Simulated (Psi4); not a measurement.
# CAM-B3LYP/cc-pVTZ (sweep point 3) run of BrF (bromine fluoride)

Aim: the vertical electron affinity of BrF (bromine fluoride) at CAM-B3LYP/cc-pVTZ (sweep point 3), from 2 runs. The job is set up through a Python script.

Program for the calculation: Psi4 1.11.

## Step 1: The system as given

BrF: 2 atoms, total charge 0, spin state singlet. As SMILES, `FBr`. The shape is that of a PBE0-D4/def2-TZVP optimisation.

Bond lengths: F1–Br2 1.754 Å.

## Step 2: A single-point energy at CAM-B3LYP/cc-pVTZ (sweep point 3)

calc.py

```python
import psi4

psi4.set_memory('1600 MB')
psi4.set_num_threads(1)
psi4.core.set_output_file('brf.out', False)

m = psi4.geometry("""
0 1
F      0.000000     0.000000     0.023210
Br     0.000000     0.000000     1.776730
units angstrom
symmetry c1
""")

psi4.set_options({
    'basis': 'cc-pVTZ',
    'puream': True,
    'scf_type': 'pk',
    'dft_radial_points': 99,
    'dft_spherical_points': 590,
})

result, w = psi4.energy('cam-b3lyp', molecule=m, return_wfn=True)
print('E =', round(result, 9))
for k, v in sorted(psi4.core.scalar_variables().items()):
    print(f'{k:45s} {v:18.10f}')
```

On the command line:

```console
$ python calc.py
```

brf.out:

```text
[...]
  Running in c1 symmetry.
[...]
  Nuclear repulsion =   95.060690132447888
[...]
  Multiplicity = 1
[...]
  Nalpha       = 22
  Nbeta        = 22
[...]
    Number of basis functions: 73
[...]
   @RKS iter   1: -2673.93655932979664   -1.49073e+00   1.43501e-02 DIIS/ADIIS
[...]
   @RKS iter   8: -2674.12275388114813   -2.33122e-08   5.11710e-07 DIIS
[...]
    Orbital Energies [Eh]
    ---------------------
    Doubly Occupied:
       1A   -483.000228     2A    -62.640491     3A    -56.460993
       4A    -56.453872     5A    -56.453872     6A    -24.785623
       7A     -8.839860     8A     -6.677765     9A     -6.654794
      10A     -6.654794    11A     -2.793228    12A     -2.786748
      13A     -2.786748    14A     -2.768601    15A     -2.768601
      16A     -1.292580    17A     -0.876955    18A     -0.573611
      19A     -0.538393    20A     -0.538393    21A     -0.375702
      22A     -0.375702
[...]
  @RKS Final Energy: -2674.12275388114813
   => Energetics <=
    Nuclear Repulsion Energy =             95.0606901324478883
    One-Electron Energy =               -3909.4520414206408532
    Two-Electron Energy =                1219.5787972083433033
    DFT Exchange-Correlation Energy =     -79.3101998012984950
    Empirical Dispersion Energy =           0.0000000000000000
    VV10 Nonlocal Energy =                  0.0000000000000000
    Total Energy =                      -2674.1227538811485829
[...]
 Multipole Moments:
 ------------------------------------------------------------------------------------
     Multipole            Electronic (a.u.)      Nuclear  (a.u.)        Total (a.u.)
 ------------------------------------------------------------------------------------
 L = 1.  Multiply by 2.5417464519 to convert [e a0] to [Debye]
 Dipole X            :         -0.0000000            0.0000000           -0.0000000
 Dipole Y            :         -0.0000000            0.0000000           -0.0000000
 Dipole Z            :          2.1051161           -1.5337389            0.5713772
 Magnitude           :                                                    0.5713772
[...]
```

Standard output:

```text
E = -2674.122753881
CURRENT ENERGY                                  -2674.1227538811
CURRENT REFERENCE ENERGY                        -2674.1227538811
DD SOLVATION ENERGY                                 0.0000000000
DFT FUNCTIONAL TOTAL ENERGY                     -2674.1227538811
DFT TOTAL ENERGY                                -2674.1227538811
DFT VV10 ENERGY                                     0.0000000000
DFT XC ENERGY                                     -79.3101998013
GRID ELECTRONS ALPHA                               21.9999999061
GRID ELECTRONS BETA                                21.9999999061
GRID ELECTRONS TOTAL                               43.9999998123
NUCLEAR REPULSION ENERGY                           95.0606901324
ONE-ELECTRON ENERGY                             -3909.4520414206
PCM POLARIZATION ENERGY                             0.0000000000
PE ENERGY                                           0.0000000000
SCF ITERATION ENERGY                            -2674.1227538811
SCF ITERATIONS                                      8.0000000000
SCF TOTAL ENERGY                                -2674.1227538811
TWO-ELECTRON ENERGY                              1219.5787972083
XC GRID RADIAL POINTS                              99.0000000000
XC GRID SPHERICAL POINTS                          590.0000000000
XC GRID TOTAL POINTS                           109329.0000000000
```

Wall time 52 s (1 thread of Intel Xeon at 2.70GHz, shared host); peak memory 1.3 GiB.

## Step 3: The doublet anion

run.py

```python
import psi4

psi4.set_memory(1600000000)
psi4.set_num_threads(1)
psi4.set_output_file('run.log', False)

m = psi4.geometry("""
-1 2
F      0.000000     0.000000     0.023210
Br     0.000000     0.000000     1.776730
units angstrom
symmetry c1
""")

options = {'reference': 'uks', 'puream': True, 'scf_type': 'pk', 'dft_radial_points': 99, 'dft_spherical_points': 590, 'maxiter': 100}
psi4.set_options(options)

E = psi4.energy("cam-b3lyp/cc-pVTZ")
print(f'total energy {E:.8f} hartree = {E * 27.211386:.5f} eV')
```

On the command line:

```console
$ python run.py
```

run.log:

```text
[...]
  Running in c1 symmetry.
[...]
  Nuclear repulsion =   95.060690132447888
[...]
  Multiplicity = 2
[...]
  Nalpha       = 23
  Nbeta        = 22
[...]
    Number of basis functions: 73
[...]
   @UKS iter   1: -2673.81460086905008   -1.36877e+00   1.67055e-02 ADIIS/DIIS
[...]
   @UKS iter   9: -2674.14520518941799   -1.76492e-08   2.55898e-07 DIIS
[...]
   @S^2 Observed:                7.526941240E-01
[...]
    Orbital Energies [Eh]
    ---------------------
    Alpha Occupied:
       1A   -482.658848     2A    -62.300907     3A    -56.119771
       4A    -56.115122     5A    -56.115122     6A    -24.432985
       7A     -8.503568     8A     -6.335852     9A     -6.321877
      10A     -6.321877    11A     -2.452551    12A     -2.448315
      13A     -2.448315    14A     -2.437894    15A     -2.437894
      16A     -0.978783    17A     -0.575266    18A     -0.292978
      19A     -0.230443    20A     -0.230443    21A     -0.080453
      22A     -0.080453    23A      0.029800
    Alpha Virtual:
      24A      0.517579    25A      0.517579    26A      0.524894
[...]
  @UKS Final Energy: -2674.14520518941799
   => Energetics <=
    Nuclear Repulsion Energy =             95.0606901324478883
    One-Electron Energy =               -3923.9455304828161388
    Two-Electron Energy =                1234.2715048045420190
    DFT Exchange-Correlation Energy =     -79.5318696435916905
    Empirical Dispersion Energy =           0.0000000000000000
    VV10 Nonlocal Energy =                  0.0000000000000000
    Total Energy =                      -2674.1452051894179931
[...]
 Multipole Moments:
 ------------------------------------------------------------------------------------
     Multipole            Electronic (a.u.)      Nuclear  (a.u.)        Total (a.u.)
 ------------------------------------------------------------------------------------
 L = 1.  Multiply by 2.5417464519 to convert [e a0] to [Debye]
 Dipole X            :          0.0000000            0.0000000            0.0000000
 Dipole Y            :          0.0000000            0.0000000            0.0000000
 Dipole Z            :          1.8805022           -1.5337389            0.3467633
 Magnitude           :                                                    0.3467633
[...]
```

The script printed:

```text
total energy -2674.14520519 hartree = -72767.19740 eV
```

Wall time 47 s (1 thread of Intel Xeon at 2.70GHz, shared host); peak memory 1.3 GiB.

## Step 4: Outcome

Level: CAM-B3LYP/cc-pVTZ (sweep point 3).

| quantity | value |
| --- | --- |
| singlet BrF: total energy | -2674.12275 Eh |
| singlet BrF: dipole moment | 1.45 D |
| singlet BrF: HOMO energy | -10.22 eV |
| singlet BrF: LUMO energy | -2.06 eV |
| singlet BrF: HOMO–LUMO gap | 8.16 eV |
| doublet anion: total energy | -2674.14521 Eh |
| doublet anion: HOMO energy (highest over α and β) | 0.81 eV |
| doublet anion: LUMO energy (lowest over α and β) | 6.72 eV |
| doublet anion: ⟨S²⟩ | 0.753 |
| vertical electron affinity (to the doublet anion) | 0.611 eV |

In words: At fixed nuclei the extra electron is bound by 0.61 eV (14.1 kcal/mol). The basis has no diffuse functions, so the error can be as large as this value. The HOMO (doublet anion) lies at positive energy, 0.81 eV; only total energies tell whether the electron is bound.
